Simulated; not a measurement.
# Ta3Ga2: what a guessed cell relaxes into

Aim: relax a trial structure of Ta3Ga2 and see where it ends.

Program: an electronic-structure code. Level of theory: DFT PBE, scalar-relativistic, plane waves, PAW. These are calculated values, not measurements.

## (1) The structure to begin with

It takes space group P6/mmm (No. 191, hexagonal). The conventional cell has a = 4.368 Å, b = 4.368 Å, c = 5.299 Å, α = 90.00°, β = 90.00°, γ = 120.00°. Around Ta (site symmetry mmm) lie 2 Ga at 2.18 Å and 4 Ta at 2.18 Å. Ga (site symmetry 6/mmm) has 2 Ga at 2.65 Å as nearest neighbours. Around Ga (site symmetry 6/mmm) lie 6 Ta at 2.18 Å.

Coordinates:

```cif
data_structure
_symmetry_space_group_name_H-M 'P 1'
_symmetry_Int_Tables_number 1
_cell_length_a 4.3685
_cell_length_b 4.3685
_cell_length_c 5.2990
_cell_angle_alpha 90.000
_cell_angle_beta 90.000
_cell_angle_gamma 120.000
_cell_volume 87.58
loop_
_atom_site_label
_atom_site_type_symbol
_atom_site_fract_x
_atom_site_fract_y
_atom_site_fract_z
_atom_site_occupancy
Ta1 Ta 0.50000 0.00000 0.50000 1
Ta2 Ta 0.00000 0.50000 0.50000 1
Ta3 Ta 0.50000 0.50000 0.50000 1
Ga1 Ga 0.00000 0.00000 0.00000 1
Ga2 Ga 0.00000 0.00000 0.50000 1
```

A structure generator made this guess: random cell by space group and Wyckoff sites (P6/mmm, No. 191). The dimensions are guesses.

## (2) A first look at the guess

input.yaml reads:

```yaml
crystal:
  lattice:
    - [4.3684746, 0.0, 0.0]
    - [-2.1842373, 3.78320998, 0.0]
    - [0.0, 0.0, 5.29895742]
  atoms:
    - { symbol: Ta, position: [0.5, 0.0, 0.5] }
    - { symbol: Ta, position: [0.0, 0.5, 0.5] }
    - { symbol: Ta, position: [0.5, 0.5, 0.5] }
    - { symbol: Ga, position: [0.0, 0.0, 0.0] }
    - { symbol: Ga, position: [0.0, 0.0, 0.5] }
basis:
  ecutwfc: 420
kpoints:
  mp_grid: { grid: [6, 6, 4] }
hamiltonian:
  xc: pbe
scf:
  occupations: { method: gaussian, width: 0.1 }
  lower_state_search: "off"
output:
  forces: true
  stress: true
  eigenvalues: true
```

Command:

```bash
> dft run input.yaml --threads 1 --pin off --max-ram 2560MiB --backend cpu --events-out ev --progress --plain --runs-dir out
```

The program printed, shortened:

```text
[...]
SCF converged after 8 iterations
Free energy (F): -37338.278578 eV
[...]
E sigma→0 (E₀):  -37338.269772 eV
Entropy (-TS):   -0.017612 eV (-3.522 meV/atom)
Fermi energy:    15.243795 eV
[...]
--- Forces (eV/Å), atoms counted from 1 ---
  atom   1  Ta     0.00000000     0.00000000     0.00000000
  atom   2  Ta    -0.00000000     0.00000000     0.00000000
  atom   3  Ta    -0.00000000     0.00000000     0.00000000
  atom   4  Ga     0.00000000     0.00000000     0.00000000
  atom   5  Ga     0.00000000    -0.00000000     0.00000000
[...]
--- Stress (GPa, compression-positive) ---
      192.162635       0.000000       0.000000
        0.000000     192.162635       0.000000
        0.000000       0.000000      -0.196784
  P = ⅓ Tr σ = 128.0428 GPa (1280.428 kbar)
--- Band table (eV; the first three rows and the last of 21) ---
[...]
```

It took 3.9 s on 1 thread of Intel Xeon Platinum 8375C at 2.90GHz (Ice Lake), shared host; peak memory 0.4 GiB.

Read-out: pressure 128.0 GPa, largest force 0.00 eV/Å, gap on this mesh none (metal). A guess like this is first relaxed loosely on the coarse mesh.

## (3) A loose first relaxation

Edit input.yaml of step 2 so:

```diff
@@ -24 +24,6 @@
   eigenvalues: true
+relax:
+  adjacent_minimum: "off"
+  f_tol: 0.04
+  max_steps: 70
+  cell: { stress_tol: 0.4 }
```

Command:

```bash
> dft run input.yaml --threads 1 --pin off --max-ram 2560MiB --backend cpu --events-out ev --progress --plain --runs-dir out
```

The program printed:

```text
Warning: RAYON_NUM_THREADS=1 ignored (pool sized by the plan → 1); use --threads N
Engine: dft, x86_64-unknown-linux-gnu
Pseudopotentials: kind: paw
Pseudopotential: Ta, paw, valence charge 13, recommended cutoff 420 eV (normal), Ta.paw
Pseudopotential: Ga, paw, valence charge 13, recommended cutoff 420 eV (normal), Ga.paw
Functional definition: PBE
  parameter kappa = 0.804
  parameter beta = 0.06672455060314922
  exchange = pbe_x(kappa = kappa, mu = beta*pi^2/3)
  correlation = pbe_c(beta = beta)
Crystal: 5 atoms, lattice volume = 87.575 Å³
Basis set: ecut = 420 eV, 1751 PW (Γ), exchange–correlation on 60×60×72 points (8 copies of the dense FFT grid, shifted against one another)
Bands: 39, of which v1, the nominal top of the filled ones, is band 33 counted from 1 (32 counted from 0)
Symmetry: 24 space group operations
Space group: P6/mmm (ITA 191), of the structure as read, at distance tolerance 4.4e-5 Å
k-points: 21 of 144
Non-local potential: Ta, projectors of the file, l = 0: 3, l = 1: 2, l = 2: 2, l = 3: 1
Non-local potential: Ga, projectors of the file, l = 0: 2, l = 1: 2, l = 2: 3, l = 3: 1
PAW form: soft (Blöchl's): semilocal exchange-correlation on the pseudo side does not see the compensation charge
PAW one-centre angular grid: Ta, 590 points (default); XC on 64 Gauss nodes
PAW one-centre angular grid: Ga, 590 points (default); XC on 64 Gauss nodes
Initial density: superposition of atomic densities (neutral atoms: chi_scale 0, normalization atom), corrected by the library's trained network
Initial wavefunctions: pseudopotential atomic-orbital guess
Functional: x = pbe(κ = 0.804, μ = 0.2195149727645171), c = pbe(β = 0.06672455060314922)
SCF iter   1: F=—  HF=-37338.292334 eV  |F-HF|=—  |Δ(HF+E_count)|=         —  Δρ=1.52e-2  dr2=2.08e-1  ethr=1.77e-3  ⟨swp⟩=6.6  Hψ=3515  notcnv=0
preconditioner: auto → LDOS  [metal: Δε(μ)=0.055 eV  Ē_g=11.876 eV  σ=0.100 eV  W_gap=0.30  n_scr=22 (ndim 8)  ℏωp=25.4 eV  f_vac=0.067  D(μ)=4.01/eV (n_scr^D=28)  β→1.0]
SCF iter   2: F=—  HF=-37338.276457 eV  |F-HF|=—  |Δ(HF+E_count)|=   1.59e-2  Δρ=3.73e-3  dr2=6.21e-3  ethr=3.21e-4  ⟨swp⟩=2.5  Hψ=1337  notcnv=0  defer=28
SCF iter   3: F=—  HF=-37338.282958 eV  |F-HF|=—  |Δ(HF+E_count)|=   6.50e-3  Δρ=2.91e-3  dr2=6.11e-3  ethr=9.55e-6  ⟨swp⟩=2.1  Hψ=1309  notcnv=0  defer=28
SCF iter   4: F=—  HF=-37338.278727 eV  |F-HF|=—  |Δ(HF+E_count)|=   4.23e-3  Δρ=7.22e-4  dr2=3.51e-4  ethr=9.40e-6  ⟨swp⟩=2.0  Hψ=1211  notcnv=0  defer=28
SCF iter   5: F=—  HF=-37338.278560 eV  |F-HF|=—  |Δ(HF+E_count)|=   1.67e-4  Δρ=1.19e-4  dr2=9.78e-6  ethr=5.41e-7  ⟨swp⟩=2.0  Hψ=1209  notcnv=0  defer=28
SCF iter   6: F=—  HF=-37338.278578 eV  |F-HF|=—  |Δ(HF+E_count)|=   1.87e-5  Δρ=3.65e-5  dr2=1.42e-6  ethr=1.50e-8  ⟨swp⟩=2.0  Hψ=1228  notcnv=0  defer=28
SCF iter   7: F=—  HF=-37338.278578 eV  |F-HF|=—  |Δ(HF+E_count)|=   6.71e-7  Δρ=2.15e-5  dr2=2.18e-7  ethr=2.18e-9  ⟨swp⟩=2.3  Hψ=1215  notcnv=0  defer=28
SCF iter   8: F=-37338.278578 eV  HF=-37338.278578 eV  |F-HF|=6.94e-9  |Δ(HF+E_count)|=   6.11e-8  Δρ=5.54e-6  dr2=2.12e-8  ethr=1.54e-10  ⟨swp⟩=10.8  Hψ=3508  notcnv=0
SCF 1 converged in 8 iterations: F = -37338.278578 eV  dr2 = 2.12e-8
relax step   1: F+E_penalty+E_count = -37338.27857775 eV  Δ(F+E_penalty+E_count) = +0.000e0 eV  max|allowed force component| = 1.325e-29 eV/Å  Δτ_max = 0.0000 Å  P = +128.043 GPa  Ω = 87.575 Å³  (8 SCF iters, dr2 threshold 1.00e-7 eV, accepted)
Crystal: 5 atoms, lattice volume = 96.315 Å³
Basis set: ecut = 420 eV, 1883 PW (Γ), exchange–correlation on 60×60×72 points (8 copies of the dense FFT grid, shifted against one another)
Initial density: handed on by an earlier stage of this run
Initial wavefunctions: those handed on with the density
iter 1 solved again at ethr=2.76e-3 eV; its pass at ethr=3.10e-3 eV (dr2=1.79e0 eV) is discarded
SCF iter   1: F=—  HF=-37346.909366 eV  |F-HF|=—  |Δ(HF+E_count)|=         —  Δρ=2.13e-2  dr2=1.79e0  ethr=2.76e-3  ⟨swp⟩=1.0  Hψ=4837  notcnv=0
preconditioner: auto → LDOS  [metal: Δε(μ)=0.071 eV  Ē_g=11.691 eV  σ=0.100 eV  W_gap=0.39  n_scr=22 (ndim 8)  ℏωp=24.2 eV  f_vac=0.065  D(μ)=1.93/eV (n_scr^D=8)  β→1.0]
SCF iter   2: F=—  HF=-37346.590425 eV  |F-HF|=—  |Δ(HF+E_count)|=   3.19e-1  Δρ=1.01e-2  dr2=3.12e-1  ethr=2.75e-3  ⟨swp⟩=3.2  Hψ=1526  notcnv=0  defer=8
SCF iter   3: F=—  HF=-37346.525881 eV  |F-HF|=—  |Δ(HF+E_count)|=   6.45e-2  Δρ=1.43e-3  dr2=1.68e-3  ethr=4.80e-4  ⟨swp⟩=2.3  Hψ=1157  notcnv=0  defer=34
SCF iter   4: F=—  HF=-37346.526158 eV  |F-HF|=—  |Δ(HF+E_count)|=   2.77e-4  Δρ=1.05e-3  dr2=6.27e-4  ethr=2.58e-6  ⟨swp⟩=3.2  Hψ=1529  notcnv=0  defer=34
SCF iter   5: F=—  HF=-37346.525635 eV  |F-HF|=—  |Δ(HF+E_count)|=   5.24e-4  Δρ=3.26e-4  dr2=7.31e-5  ethr=9.64e-7  ⟨swp⟩=3.0  Hψ=1277  notcnv=0  defer=34
SCF iter   6: F=—  HF=-37346.525583 eV  |F-HF|=—  |Δ(HF+E_count)|=   5.20e-5  Δρ=7.79e-5  dr2=3.31e-6  ethr=1.12e-7  ⟨swp⟩=2.0  Hψ=1205  notcnv=0  defer=34
SCF iter   7: F=—  HF=-37346.525583 eV  |F-HF|=—  |Δ(HF+E_count)|=   2.85e-8  Δρ=2.46e-5  dr2=6.46e-7  ethr=7.69e-10  ⟨swp⟩=11.3  Hψ=4429  notcnv=0
SCF iter   8: F=-37346.525582 eV  HF=-37346.525582 eV  |F-HF|=3.01e-8  |Δ(HF+E_count)|=   4.63e-7  Δρ=4.55e-6  dr2=3.91e-8  ethr=7.69e-10  ⟨swp⟩=5.9  Hψ=3204  notcnv=0
SCF 2 converged in 8 iterations: F = -37346.525582 eV  dr2 = 3.91e-8
relax step   2: F+E_penalty+E_count = -37346.52558234 eV  Δ(F+E_penalty+E_count) = -8.247e0 eV  max|allowed force component| = 6.255e-30 eV/Å  Δτ_max = 0.0000 Å  P = +76.112 GPa  Ω = 96.315 Å³  energy of the carried Pulay correction = -5.007e-3 eV  (8 SCF iters, dr2 threshold 5.00e-7 eV, accepted)
Crystal: 5 atoms, lattice volume = 105.060 Å³
Basis set: ecut = 420 eV, 2009 PW (Γ), exchange–correlation on 60×60×72 points (8 copies of the dense FFT grid, shifted against one another)
iter 1 solved again at ethr=1.84e-3 eV; its pass at ethr=3.10e-3 eV (dr2=1.20e0 eV) is discarded
SCF iter   1: F=—  HF=-37351.941677 eV  |F-HF|=—  |Δ(HF+E_count)|=         —  Δρ=1.68e-2  dr2=1.19e0  ethr=1.84e-3  ⟨swp⟩=1.0  Hψ=4995  notcnv=0
preconditioner: auto → LDOS  [metal: Δε(μ)=0.079 eV  Ē_g=11.182 eV  σ=0.100 eV  W_gap=0.39  n_scr=22 (ndim 8)  ℏωp=23.2 eV  f_vac=0.069  D(μ)=2.32/eV (n_scr^D=20)  β→1.0]
SCF iter   2: F=—  HF=-37351.683020 eV  |F-HF|=—  |Δ(HF+E_count)|=   2.59e-1  Δρ=6.11e-3  dr2=6.26e-2  ethr=1.84e-3  ⟨swp⟩=3.2  Hψ=1522  notcnv=0  defer=8
SCF iter   3: F=—  HF=-37351.675668 eV  |F-HF|=—  |Δ(HF+E_count)|=   7.35e-3  Δρ=1.83e-3  dr2=2.62e-3  ethr=9.63e-5  ⟨swp⟩=2.1  Hψ=1468  notcnv=0  defer=15
SCF iter   4: F=—  HF=-37351.673519 eV  |F-HF|=—  |Δ(HF+E_count)|=   2.15e-3  Δρ=9.09e-4  dr2=3.90e-4  ethr=4.02e-6  ⟨swp⟩=3.0  Hψ=1485  notcnv=0  defer=15
SCF iter   5: F=—  HF=-37351.673424 eV  |F-HF|=—  |Δ(HF+E_count)|=   9.53e-5  Δρ=1.73e-4  dr2=1.42e-5  ethr=6.00e-7  ⟨swp⟩=3.0  Hψ=1318  notcnv=0  defer=15
SCF iter   6: F=—  HF=-37351.673432 eV  |F-HF|=—  |Δ(HF+E_count)|=   7.57e-6  Δρ=5.40e-5  dr2=1.82e-6  ethr=2.19e-8  ⟨swp⟩=2.1  Hψ=1419  notcnv=0  defer=15
SCF iter   7: F=-37351.673431 eV  HF=-37351.673431 eV  |F-HF|=2.06e-7  |Δ(HF+E_count)|=   4.70e-7  Δρ=1.64e-5  dr2=2.95e-7  ethr=7.69e-10  ⟨swp⟩=10.5  Hψ=4255  notcnv=0
SCF 3 converged in 7 iterations: F = -37351.673431 eV  dr2 = 2.95e-7
relax step   3: F+E_penalty+E_count = -37351.67343106 eV  Δ(F+E_penalty+E_count) = -5.148e0 eV  max|allowed force component| = 2.303e-29 eV/Å  Δτ_max = 0.0000 Å  P = +41.792 GPa  Ω = 105.060 Å³  energy of the carried Pulay correction = -9.515e-3 eV  (7 SCF iters, dr2 threshold 5.00e-7 eV, accepted)
[... from here on, the SCF cycles and remarks between the steps are left out ...]
relax step   4: F+E_penalty+E_count = -37354.49932557 eV  Δ(F+E_penalty+E_count) = -2.826e0 eV  max|allowed force component| = 1.681e-28 eV/Å  Δτ_max = 0.0000 Å  P = +20.265 GPa  Ω = 113.380 Å³  energy of the carried Pulay correction = -1.340e-2 eV  (7 SCF iters, dr2 threshold 5.00e-7 eV, accepted)
relax step   5: F+E_penalty+E_count = -37355.89596400 eV  Δ(F+E_penalty+E_count) = -1.397e0 eV  max|allowed force component| = 7.889e-31 eV/Å  Δτ_max = 0.0000 Å  P = +7.215 GPa  Ω = 117.991 Å³  energy of the carried Pulay correction = -1.518e-2 eV  (8 SCF iters, dr2 threshold 5.00e-7 eV, accepted)
relax step   6: F+E_penalty+E_count = -37356.24512073 eV  Δ(F+E_penalty+E_count) = -3.492e-1 eV  max|allowed force component| = 7.573e-30 eV/Å  Δτ_max = 0.0000 Å  P = +1.934 GPa  Ω = 117.239 Å³  energy of the carried Pulay correction = -1.456e-2 eV  (8 SCF iters, dr2 threshold 5.00e-7 eV, accepted)
relax step   7: F+E_penalty+E_count = -37356.22546654 eV  Δ(F+E_penalty+E_count) = +1.965e-2 eV  max|allowed force component| = 2.966e-29 eV/Å  Δτ_max = 0.0000 Å  P = +1.514 GPa  Ω = 113.199 Å³  energy of the carried Pulay correction = -1.247e-2 eV  (8 SCF iters, dr2 threshold 5.00e-7 eV, rejected (line search))
relax step   8: F+E_penalty+E_count = -37356.27999420 eV  Δ(F+E_penalty+E_count) = -3.487e-2 eV  max|allowed force component| = 9.690e-30 eV/Å  Δτ_max = 0.0000 Å  P = -0.135 GPa  Ω = 117.519 Å³  energy of the carried Pulay correction = -1.460e-2 eV  (11 SCF iters, accepted)
relax step   9: F+E_penalty+E_count = -37356.28140880 eV  Δ(F+E_penalty+E_count) = -1.415e-3 eV  max|allowed force component| = 3.155e-30 eV/Å  Δτ_max = 0.0000 Å  P = -0.066 GPa  Ω = 116.991 Å³  energy of the carried Pulay correction = -1.434e-2 eV  (6 SCF iters, dr2 threshold 5.00e-7 eV, accepted)
relax step  10: F+E_penalty+E_count = -37356.53203820 eV  Δ(F+E_penalty+E_count) = -2.506e-1 eV  max|allowed force component| = 1.946e-30 eV/Å  Δτ_max = 0.0000 Å  P = +2.741 GPa  Ω = 116.991 Å³  stress off target by 3.96e0 GPa  SCF on the basis re-selected at this cell (its energy is not comparable with the rows above)  (9 SCF iters)
relax step  11: F+E_penalty+E_count = -37356.56135625 eV  Δ(F+E_penalty+E_count) = -2.932e-2 eV  max|allowed force component| = 3.029e-29 eV/Å  Δτ_max = 0.0000 Å  P = +0.649 GPa  Ω = 118.955 Å³  energy of the carried Pulay correction = -5.628e-4 eV  (7 SCF iters, dr2 threshold 5.00e-7 eV, accepted)
relax step  12: F+E_penalty+E_count = -37356.56301843 eV  Δ(F+E_penalty+E_count) = -1.662e-3 eV  max|allowed force component| = 4.796e-30 eV/Å  Δτ_max = 0.0000 Å  P = +0.012 GPa  Ω = 119.620 Å³  energy of the carried Pulay correction = -7.671e-4 eV  (6 SCF iters, dr2 threshold 5.00e-7 eV, accepted)
iter 1 solved again at ethr=2.73e-8 eV; its pass at ethr=3.10e-3 eV (dr2=1.78e-5 eV) is discarded
SCF iter   1: F=—  HF=-37356.562467 eV  |F-HF|=—  |Δ(HF+E_count)|=         —  Δρ=3.54e-4  dr2=3.42e-6  ethr=2.73e-8  ⟨swp⟩=3.9  Hψ=5919  notcnv=0
preconditioner: auto → Kerker (q_TF=auto, 2.465 Å⁻¹)  [metal: Δε(μ)=0.050 eV  Ē_g=10.020 eV  σ=0.100 eV  W_gap=0.28  n_scr=26 (ndim 8)  ℏωp=21.7 eV  f_vac=0.000  D(μ)=6.26/eV (n_scr^D=70)]
SCF iter   2: F=—  HF=-37356.563439 eV  |F-HF|=—  |Δ(HF+E_count)|=   9.72e-4  Δρ=1.80e-4  dr2=1.07e-6  ethr=5.26e-9  ⟨swp⟩=2.0  Hψ=1121  notcnv=0
SCF iter   3: F=—  HF=-37356.563752 eV  |F-HF|=—  |Δ(HF+E_count)|=   3.13e-4  Δρ=3.29e-5  dr2=1.24e-7  ethr=1.64e-9  ⟨swp⟩=2.0  Hψ=1168  notcnv=0
SCF iter   4: F=—  HF=-37356.563762 eV  |F-HF|=—  |Δ(HF+E_count)|=   1.00e-5  Δρ=3.75e-6  dr2=3.41e-8  ethr=1.91e-10  ⟨swp⟩=2.0  Hψ=1160  notcnv=0
SCF iter   5: F=—  HF=-37356.563762 eV  |F-HF|=—  |Δ(HF+E_count)|=   1.31e-8  Δρ=1.71e-6  dr2=1.11e-8  ethr=5.25e-11  ⟨swp⟩=2.2  Hψ=1051  notcnv=0
SCF iter   6: F=-37356.563762 eV  HF=-37356.563762 eV  |F-HF|=7.28e-12  |Δ(HF+E_count)|=  1.02e-10  Δρ=5.70e-7  dr2=1.10e-9  ethr=4.92e-12  ⟨swp⟩=3.3  Hψ=2933  notcnv=0
SCF 13 converged in 6 iterations: F = -37356.563762 eV  dr2 = 1.10e-9
relax step  13: F+E_penalty+E_count = -37356.56376201 eV  Δ(F+E_penalty+E_count) = -7.436e-4 eV  max|allowed force component| = 7.823e-30 eV/Å  Δτ_max = 0.0000 Å  P = +0.008 GPa  Ω = 119.620 Å³  stress off target by 2.72e-2 GPa  SCF on the basis re-selected at this cell (its energy is not comparable with the rows above)  (6 SCF iters)
basis re-selected at this cell: Δ(F+E_penalty+E_count) = -7.436e-4 eV, ΔP = -0.004 GPa vs the last step (what re-selecting the basis moved, of the pressure what is left beyond the Pulay correction that the steps carried, after the strain that the cell walked since its last selection, with what the two solves' SCF thresholds leave and, on support functions, any second-order correction that the steps lacked; it is no measure of the basis error at this ecutwfc). This SCF's stress stands 2.72e-2 GPa from its target on what of the cell is left free (relax.cell.stress_tol is 4.00e-1 GPa) and its largest allowed force component is 7.82e-30 eV/Å (relax.f_tol is 4.00e-2 eV/Å): within both
SCF converged after 6 iterations
Free energy (F): -37356.563762 eV
Harris-Foulkes:  -37356.563762 eV  (|F-HF|=7.28e-12)
Internal energy: -37356.532445 eV  (E = F + TS)
E sigma→0 (E₀):  -37356.548104 eV
Entropy (-TS):   -0.031317 eV (-6.263 meV/atom)
Fermi energy:    10.896316 eV
--- Per-component energies (eV) ---
  E_band       = -679.763201
  E_kinetic    = 1323.735552
  E_local      = -7316.611936  (includes V_loc(G=0)·N_el)
  E_nonlocal   = 890.965515
  E_hartree    = 3148.139804
  E_xc         = -789.299015
  E_vxc        = -722.314350  (∫ρ·V_xc dr)
  E_paw        = -29162.150554  (= ΣΔE_a)
  E_vpaw       = -1151.820114  (= ΣTr[D̂ρ^β])
  E_aug_tail   = 0.000218  (compensation charges beyond the density's cutoff)
  E_ewald      = -5451.312029
  E_smearing   = -0.031317  (= −TS)
  E_closure    = 0.000000  (closes the sum)
  Σ components = -37356.563762   (vs F -37356.563762, Δ=0.00e0)
--- Forces (eV/Å), atoms counted from 1 ---
  atom   1  Ta     0.00000000    -0.00000000     0.00000000
  atom   2  Ta     0.00000000     0.00000000     0.00000000
  atom   3  Ta    -0.00000000     0.00000000     0.00000000
  atom   4  Ga    -0.00000000     0.00000000     0.00000000
  atom   5  Ga     0.00000000     0.00000000     0.00000000
  max |Σ_I F_I| component: 2.96e-30 eV/Å
--- Stress (GPa, compression-positive) ---
        0.025759       0.000000       0.000000
        0.000000       0.025759       0.000000
        0.000000       0.000000      -0.027212
  P = ⅓ Tr σ = 0.0081 GPa (0.081 kbar)
--- Band table (eV; the first three rows and the last of 21) ---
  k-point 0: bands = ["-57.1477", "-57.0180", "-57.0180", "-24.3205", "-23.9465", "-23.9018", "-23.9018", "-23.7509", "-23.7509", "-23.1435", "-22.8028", "-22.8028", "-4.8166", "-4.3875", "-4.3875", "-4.1951", "-4.1951", "-3.6838", "-3.6838", "-3.5947", "-3.5947", "-3.5270", "1.2653", "5.9679", "7.7148", "8.2381", "8.2381", "8.5528", "8.7630", "9.3999", "9.3999", "10.0683", "10.0683", "10.5721", "11.5238", "11.5238", "13.4242", "13.9448", "13.9448"]
  k-point 1: bands = ["-57.1477", "-57.0180", "-57.0180", "-24.3204", "-23.9482", "-23.9017", "-23.9017", "-23.7520", "-23.7520", "-23.1435", "-22.8028", "-22.8028", "-4.6501", "-4.3322", "-4.3322", "-4.1923", "-4.1923", "-3.6863", "-3.6863", "-3.6782", "-3.6608", "-3.6608", "1.6012", "5.5252", "6.0587", "8.2823", "8.2823", "8.5347", "9.1060", "9.1060", "9.8105", "10.4995", "10.4995", "12.0209", "12.0209", "12.1198", "13.9521", "13.9521", "14.0468"]
  k-point 2: bands = ["-57.1477", "-57.0180", "-57.0180", "-24.3202", "-23.9499", "-23.9016", "-23.9016", "-23.7530", "-23.7530", "-23.1434", "-22.8028", "-22.8028", "-4.3915", "-4.2636", "-4.2636", "-4.1895", "-4.1895", "-3.9214", "-3.7402", "-3.7402", "-3.6887", "-3.6887", "2.1661", "4.1285", "6.1354", "8.3237", "8.3237", "8.3386", "8.9240", "8.9240", "10.8463", "10.8510", "10.8510", "11.9594", "12.8841", "12.8841", "13.8980", "13.9657", "13.9657"]
  k-point 20: bands = ["-57.0832", "-57.0832", "-57.0180", "-23.8524", "-23.8524", "-23.7836", "-23.7836", "-23.7539", "-23.7536", "-23.3408", "-23.3408", "-22.9793", "-4.3914", "-4.2661", "-4.2661", "-4.1895", "-4.1895", "-3.9039", "-3.7348", "-3.7348", "-3.6520", "-3.6520", "3.5298", "4.0646", "6.9663", "6.9663", "8.9846", "8.9846", "9.4381", "9.4381", "9.7276", "10.3945", "10.3945", "11.6825", "11.7344", "11.7344", "12.7815", "12.8322", "12.8322"]
--- Relaxed structure (11 steps of the walk, 10 accepted, 2 SCFs on fresh bases) ---
  F+E_penalty+E_count = -37356.56376201 eV   max|allowed force component| = 7.823e-30 eV/Å   (the final SCF, on the basis selected at the relaxed cell)
  cell:  # Å, volume = 119.6200 Å³
    - [5.463677456163969, -1.5788062031925436e-35, 0.0]
    - [-2.7318387280819847, 4.7316834751223364, 0.0]
    - [0.0, 0.0, 4.627038322817636]
  atoms:
    - { symbol: Ta, position: [0.5, -1.8068506909337553e-35, 0.5] }
    - { symbol: Ta, position: [0.0, 0.5, 0.5] }
    - { symbol: Ta, position: [0.5, 0.5, 0.5] }
    - { symbol: Ga, position: [8.438972441649272e-36, 1.453815441936359e-35, 0.0] }
    - { symbol: Ga, position: [-6.403948284862934e-36, -1.6749139780901433e-35, 0.5] }
```

It took 60 s on 1 thread of Intel Xeon Platinum 8375C at 2.90GHz (Ice Lake), shared host; peak memory 0.45 GiB.

Relaxation path:

| step | energy from step 1 (eV/cell) | largest force component (eV/Å) | pressure (GPa) | volume (Å³) |
| --- | --- | --- | --- | --- |
| 1 | 0.0000 | 0.0000 | 128.04 | 87.58 |
| 2 | -8.2470 | 0.0000 | 76.11 | 96.31 |
| 3 | -13.3949 | 0.0000 | 41.79 | 105.06 |
| 4 | -16.2207 | 0.0000 | 20.26 | 113.38 |
| 5 | -17.6174 | 0.0000 | 7.22 | 117.99 |
| 6 | -17.9665 | 0.0000 | 1.93 | 117.24 |
| 7 | -17.9469 | 0.0000 | 1.51 | 113.20 |
| 8 | -18.0014 | 0.0000 | -0.14 | 117.52 |
| 9 | -18.0028 | 0.0000 | -0.07 | 116.99 |
| 10 | -18.2535 | 0.0000 | 2.74 | 116.99 |
| 11 | -18.2828 | 0.0000 | 0.65 | 118.96 |
| 12 | -18.2844 | 0.0000 | 0.01 | 119.62 |
| 13 | -18.2852 | 0.0000 | 0.01 | 119.62 |

Step 1 is the start. Steps 10, 13 each repeat the geometry before them on a plane-wave basis chosen anew, so the energy can jump there without any move. Step 7 was tried and not accepted.

|  | before | after | change |
| --- | --- | --- | --- |
| a (Å) | 4.368 | 5.464 | +25.1 % |
| b (Å) | 4.368 | 5.464 | +25.1 % |
| c (Å) | 5.299 | 4.627 | -12.7 % |
| volume (Å³/atom) | 17.52 | 23.92 | +36.6 % |
| shortest distance (Å) | 2.184 | 2.314 | +5.9 % |
| space group (0.01 Å) | P6/mmm | P6/mmm | same |

The run keeps the 24 symmetry operations of the start, so it could not have lowered the symmetry.

(Continued in part 2 of 2.)
